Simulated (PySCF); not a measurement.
# C5H11FOSi: runs on many settings

Aim: see how C5H11FOSi (`FC[C@H]1C[SiH2]CCO1`) answers to the choice of functional, basis, grid and SCF options.

Computed with PySCF 2.14.0, with density-fitted response routines of our own, on a single molecule in the gas phase. Atoms count from 0, in the outputs and in this text.

### Step 1. The molecule as given

19 atoms, charge 0, multiplicity 1; geometry from: GFN2-xTB.

Bonds of the start (Å): F0–C1 1.37, C1–C2 1.53, C2–C3 1.53, C3–Si4 1.90, Si4–C5 1.90, C5–C6 1.53, C6–O7 1.41, O7–C2 1.41, C1–H8 1.09, C1–H9 1.09, C2–H10 1.10, C3–H11 1.09, C3–H12 1.09, Si4–H13 1.46, Si4–H14 1.47, C5–H15 1.09, C5–H16 1.09, C6–H17 1.09, C6–H18 1.10.

### Step 2. Nuclear shieldings: PBE0/pcSseg-1

What the job is given:

```
{"job": {"kind": "nmr", "xc": "PBE0", "basis": "pcSseg-1"}, "charge": 0, "multiplicity": 1}
F      3.277204     0.180733    -0.554398
C      2.333183     0.821051     0.206742
C      0.927221     0.382878    -0.211025
C      0.703251    -1.104963     0.063281
Si    -1.091757    -1.561424    -0.361847
C     -2.046457    -0.076804     0.349892
C     -1.286538     1.214000     0.039823
O      0.043712     1.216824     0.510072
H      2.462898     1.896364     0.054864
H      2.524742     0.563730     1.252438
H      0.813625     0.574174    -1.292629
H      1.431684    -1.677126    -0.509293
H      0.901391    -1.288923     1.120745
H     -1.491749    -2.819999     0.267954
H     -1.268487    -1.615846    -1.818991
H     -3.054677     0.007705    -0.053083
H     -2.137978    -0.169833     1.432826
H     -1.755243     2.066510     0.540730
H     -1.295828     1.400203    -1.045564
```

With the program's defaults for keys left out, this is: GIAO PBE0/pcSseg-1 NMR shielding, non-relativistic, gas phase.

Started as:

```bash
$ OMP_NUM_THREADS=1 python probes_run.py task.json out
```

One launch serves the whole session: the jobs run in the order shown.

Log:

```text
coarse grid: 16048 points
cycle   1  E = -660.9612737489  dE =  8.873e-01  |g| = 7.046e-01  |ddm| = 3.775e+00
cycle   2  E = -660.8947264271  dE =  6.655e-02  |g| = 9.504e-01  |ddm| = 1.306e+00
cycle   3  E = -661.0525483614  dE = -1.578e-01  |g| = 8.621e-02  |ddm| = 8.454e-01
cycle   4  E = -661.0536174364  dE = -1.069e-03  |g| = 4.126e-02  |ddm| = 8.991e-02
cycle   5  E = -661.0539613948  dE = -3.440e-04  |g| = 8.462e-03  |ddm| = 3.803e-02
cycle   6  E = -661.0539728781  dE = -1.148e-05  |g| = 3.043e-03  |ddm| = 8.082e-03
cycle   7  E = -661.0539745586  dE = -1.680e-06  |g| = 5.069e-04  |ddm| = 2.278e-03
final grid: 149872 points
cycle   8  E = -661.1196970356  dE = -4.272e-05  |g| = 1.215e-02  |ddm| = 3.020e-02
cycle   9  E = -661.1196680285  dE =  2.901e-05  |g| = 1.752e-02  |ddm| = 2.034e-02
cycle  10  E = -661.1197268031  dE = -5.877e-05  |g| = 1.205e-03  |ddm| = 1.212e-02
cycle  11  E = -661.1197270898  dE = -2.866e-07  |g| = 3.063e-04  |ddm| = 1.377e-03
cycle  12  E = -661.1197271076  dE = -1.783e-08  |g| = 1.064e-04  |ddm| = 3.777e-04
cycle  13  E = -661.1197271093  dE = -1.730e-09  |g| = 2.913e-05  |ddm| = 9.932e-05
cycle  14  E = -661.1197271095  dE = -1.380e-10  |g| = 5.838e-06  |ddm| = 2.906e-05
converged SCF energy = -661.1197271095

GIAO shielding tensors (ppm)
atom      isotropic    diamagn.    paramagn.     s11        s22        s33       span
  0 F      433.900     470.841     -36.941    395.890    435.130    470.680     74.790
  1 C       95.739     241.975    -146.236     67.423     80.335    139.458     72.036
  2 C      106.716     245.987    -139.271     79.996     89.793    150.358     70.363
  3 C      172.802     253.682     -80.880    153.116    172.620    192.669     39.552
  4 Si     401.994     879.812    -477.818    385.158    401.799    419.025     33.866
  5 C      175.622     253.089     -77.467    155.142    184.602    187.123     31.981
  6 C      114.646     243.776    -129.130     84.884     95.557    163.496     78.612
  7 O      274.772     399.537    -124.764    239.196    274.871    310.251     71.055
  8 H       26.856      28.665      -1.809     22.847     28.072     29.650      6.802
  9 H       27.493      29.246      -1.753     23.700     28.617     30.161      6.461
 10 H       28.225      32.311      -4.086     25.683     27.184     31.809      6.127
 11 H       30.506      31.100      -0.594     25.527     29.326     36.664     11.137
 12 H       31.141      32.342      -1.201     27.304     29.359     36.759      9.455
 13 H       27.416      28.521      -1.105     24.145     24.637     33.465      9.319
 14 H       27.432      28.993      -1.561     24.360     25.262     32.674      8.314
 15 H       31.178      29.321       1.856     27.024     27.732     38.778     11.753
 16 H       30.571      30.838      -0.267     27.088     27.945     36.679      9.591
 17 H       27.113      29.223      -2.110     21.471     26.933     32.934     11.463
 18 H       28.073      30.701      -2.629     23.099     28.110     33.010      9.911
```

It took 53 s on 1 thread of Intel Xeon at 2.70GHz, shared host; peak memory 0.88 GiB.

The references, computed at this level on geometries of the same kind, shield at (ppm): 1H TMS 31.72, 13C TMS 186.9, 29Si TMS 349.2, 19F CFCl3 170.9, 17O H2O 336.1. Their shielding less the atom's gives the shift. The references are single molecules in the gas phase, so shifts against H2O, NH3, PH3, H3PO4 or CFCl3 are not on the usual liquid scales and can be off by tens of ppm.

| atoms | environment | σ (ppm) | δ (ppm) | δ scaled to CDCl3 |
| --- | --- | --- | --- | --- |
| C1 | sp3 CH2 bonded to F | 95.7 | 91.2 | 87.1 |
| C2 | sp3 CH bonded to O | 106.7 | 80.2 | 76.4 |
| C6 | sp3 CH2 bonded to O | 114.6 | 72.3 | 68.6 |
| C3 | sp3 CH2 bonded to Si | 172.8 | 14.1 | 11.9 |
| C5 | sp3 CH2 bonded to Si | 175.6 | 11.3 | 9.1 |
| H8 | hydrogen on an sp3 CH2 bonded to F | 26.86 | 4.86 | 4.69 |
| H17 | hydrogen on an sp3 CH2 bonded to O | 27.11 | 4.60 | 4.45 |
| H13 | hydrogen on a silicon bonded to 2 C, in a 6-membered ring | 27.42 | 4.30 | – |
| H14 | hydrogen on a silicon bonded to 2 C, in a 6-membered ring | 27.43 | 4.28 | – |
| H9 | hydrogen on an sp3 CH2 bonded to F | 27.49 | 4.22 | 4.09 |
| H18 | hydrogen on an sp3 CH2 bonded to O | 28.07 | 3.64 | 3.54 |
| H10 | hydrogen on an sp3 CH bonded to O | 28.23 | 3.49 | 3.40 |
| H11 | hydrogen on an sp3 CH2 bonded to Si | 30.51 | 1.21 | 1.25 |
| H16 | hydrogen on an sp3 CH2 bonded to Si | 30.57 | 1.15 | 1.19 |
| H12 | hydrogen on an sp3 CH2 bonded to Si | 31.14 | 0.58 | 0.65 |
| H15 | hydrogen on an sp3 CH2 bonded to Si | 31.18 | 0.54 | 0.61 |
| F0 | fluorine on an sp3 carbon | 433.9 | -263.0 | – |
| Si4 | silicon bonded to 2 C, 2 H, in a 6-membered ring | 402.0 | -52.8 | – |
| O7 | ether oxygen | 274.8 | 61.3 | – |

The scaled column applies a straight-line fit of computed shieldings to shifts measured in CDCl3, and one for carbons that bear F (root-mean-square error 0.16 ppm for H, 1.9 ppm for C).

The run also stored atomic charges by several schemes (e):

| atoms | Mulliken | IAO | Hirshfeld | ESP fit |
| --- | --- | --- | --- | --- |
| F0 | -0.34 | -0.33 | -0.12 | -0.23 |
| C1 | 0.24 | 0.05 | 0.02 | -0.06 |
| C2 | -0.06 | 0.09 | 0.04 | 0.37 |
| C3 | -0.48 | -0.56 | -0.17 | -0.43 |
| Si4 | 0.66 | 0.75 | 0.34 | 0.48 |
| C5 | -0.54 | -0.56 | -0.17 | -0.31 |
| C6 | 0.06 | -0.04 | 0.00 | 0.30 |
| O7 | -0.51 | -0.41 | -0.14 | -0.51 |

Mayer bond orders: F0–C1 0.89, C1–C2 1.03, C2–C3 1.00, C3–Si4 0.90, Si4–C5 0.91, C5–C6 1.03, C6–O7 0.93, O7–C2 0.90.

Ring of atoms C2, C3, Si4, C5, C6, O7: NICS(0) -1.9, NICS(1) -1.7, NICS(1)zz 3.5 ppm (means of both faces).

### Step 3. Excited states and response: PBE0/def2-SVPD

Settings changed since step 2:

```diff
@@ -1,2 +1,2 @@
-{"job": {"kind": "nmr", "xc": "PBE0", "basis": "pcSseg-1"}, "charge": 0, "multiplicity": 1}
+{"job": {"kind": "uv", "xc": "PBE0", "basis": "def2-SVPD", "nstates": 6, "ntriplets": 2}, "charge": 0, "multiplicity": 1}
 F      3.277204     0.180733    -0.554398
```

Level: TDDFT PBE0/def2-SVPD, vertical, gas phase, core orbitals frozen in the response.

Log:

```text
coarse grid: 16048 points
cycle   1  E = -660.6499262458  dE =  8.209e-01  |g| = 6.582e-01  |ddm| = 5.829e+00
cycle   2  E = -660.5784781199  dE =  7.145e-02  |g| = 9.139e-01  |ddm| = 1.804e+00
cycle   3  E = -660.7351990333  dE = -1.567e-01  |g| = 8.838e-02  |ddm| = 1.048e+00
cycle   4  E = -660.7364044326  dE = -1.205e-03  |g| = 4.081e-02  |ddm| = 1.502e-01
cycle   5  E = -660.7367607472  dE = -3.563e-04  |g| = 9.272e-03  |ddm| = 6.125e-02
cycle   6  E = -660.7367753310  dE = -1.458e-05  |g| = 3.250e-03  |ddm| = 1.814e-02
cycle   7  E = -660.7367772766  dE = -1.946e-06  |g| = 5.412e-04  |ddm| = 4.087e-03
final grid: 149872 points
cycle   8  E = -660.8321289035  dE = -4.788e-05  |g| = 1.148e-02  |ddm| = 1.704e-01
cycle   9  E = -660.8321018813  dE =  2.702e-05  |g| = 1.653e-02  |ddm| = 3.275e-02
cycle  10  E = -660.8321569635  dE = -5.508e-05  |g| = 1.178e-03  |ddm| = 1.821e-02
cycle  11  E = -660.8321572562  dE = -2.927e-07  |g| = 2.901e-04  |ddm| = 1.933e-03
cycle  12  E = -660.8321572732  dE = -1.698e-08  |g| = 1.122e-04  |ddm| = 5.876e-04
cycle  13  E = -660.8321572754  dE = -2.247e-09  |g| = 3.213e-05  |ddm| = 1.886e-04
cycle  14  E = -660.8321572756  dE = -1.914e-10  |g| = 6.740e-06  |ddm| = 6.333e-05
converged SCF energy = -660.8321572756

Static polarisability (au): isotropic 88.758, principal 76.862 90.301 99.109

Singlet excitations
state   eV       nm        f      main configurations
  1   7.1305    173.9   0.00773   H->L 0.90
  2   7.2749    170.4   0.00123   H->L+1 0.95
  3   7.6971    161.1   0.00659   H->L+3 0.77
  4   7.7310    160.4   0.00451   H-1->L 0.94
  5   7.7900    159.2   0.01564   H->L+4 0.52, H->L+2 0.37
  6   7.8693    157.6   0.02801   H->L+2 0.35, H->L+5 0.21, H-1->L+1 0.20

Triplet excitations (Tamm-Dancoff, eV): 6.9612 7.1554
```

Wall time 85 s (1 thread of Intel Xeon at 2.70GHz, shared host); peak memory 1 GiB.

The orbitals next to the gap, with their largest atomic shares:

| orbital | eV | atoms |
| --- | --- | --- |
| HOMO−3 | -9.44 | Si4 17 %, H14 15 %, F0 12 % |
| HOMO−2 | -8.69 | O7 21 %, Si4 11 %, C6 10 % |
| HOMO−1 | -8.30 | C5 21 %, C3 20 %, Si4 19 % |
| HOMO | -7.65 | O7 50 %, C3 9 %, C5 9 % |
| LUMO | 0.59 | Si4 24 %, C5 12 %, C6 10 % |
| LUMO+1 | 0.70 | Si4 27 %, H13 10 %, H14 10 % |
| LUMO+2 | 1.17 | Si4 27 %, H14 10 %, H13 9 % |

With each of the 6 states as a Gaussian band of 0.4 eV half-width at 1/e, the curve within the window shown has maxima at 159 nm (ε 2,200) L/(mol cm). Beyond the last state computed it falls off for lack of states. The curve at chosen wavelengths:

nm, ε (L/mol/cm) and a bar:
```
      152       1026 ##############
      154       1504 #####################
      155       1727 ########################
      157       2066 #############################
      158       2157 ##############################
      160       2162 ##############################
      161       2083 #############################
      163       1808 #########################
      164       1638 #######################
      166       1291 ##################
      167       1132 ###############
      169        869 ############
      170        766 ##########
      172        608 ########
      173        548 #######
      175        450 ######
      176        408 #####
      178        330 ####
      179        293 ####
      181        224 ###
      182        192 ##
      184        136 #
      185        112 #
      187         73 #
      188         58 
      190         35
```

Ground-state properties from the same run:

| property | computed |
| --- | --- |
| dipole moment (D) | 1.79 |
| polarisability (Å³) | 13.15 |
| HOMO–LUMO gap (eV) | 8.24 |
| −ε(HOMO) (eV) | 7.65 |

(Part 1 of 3 ends here.)
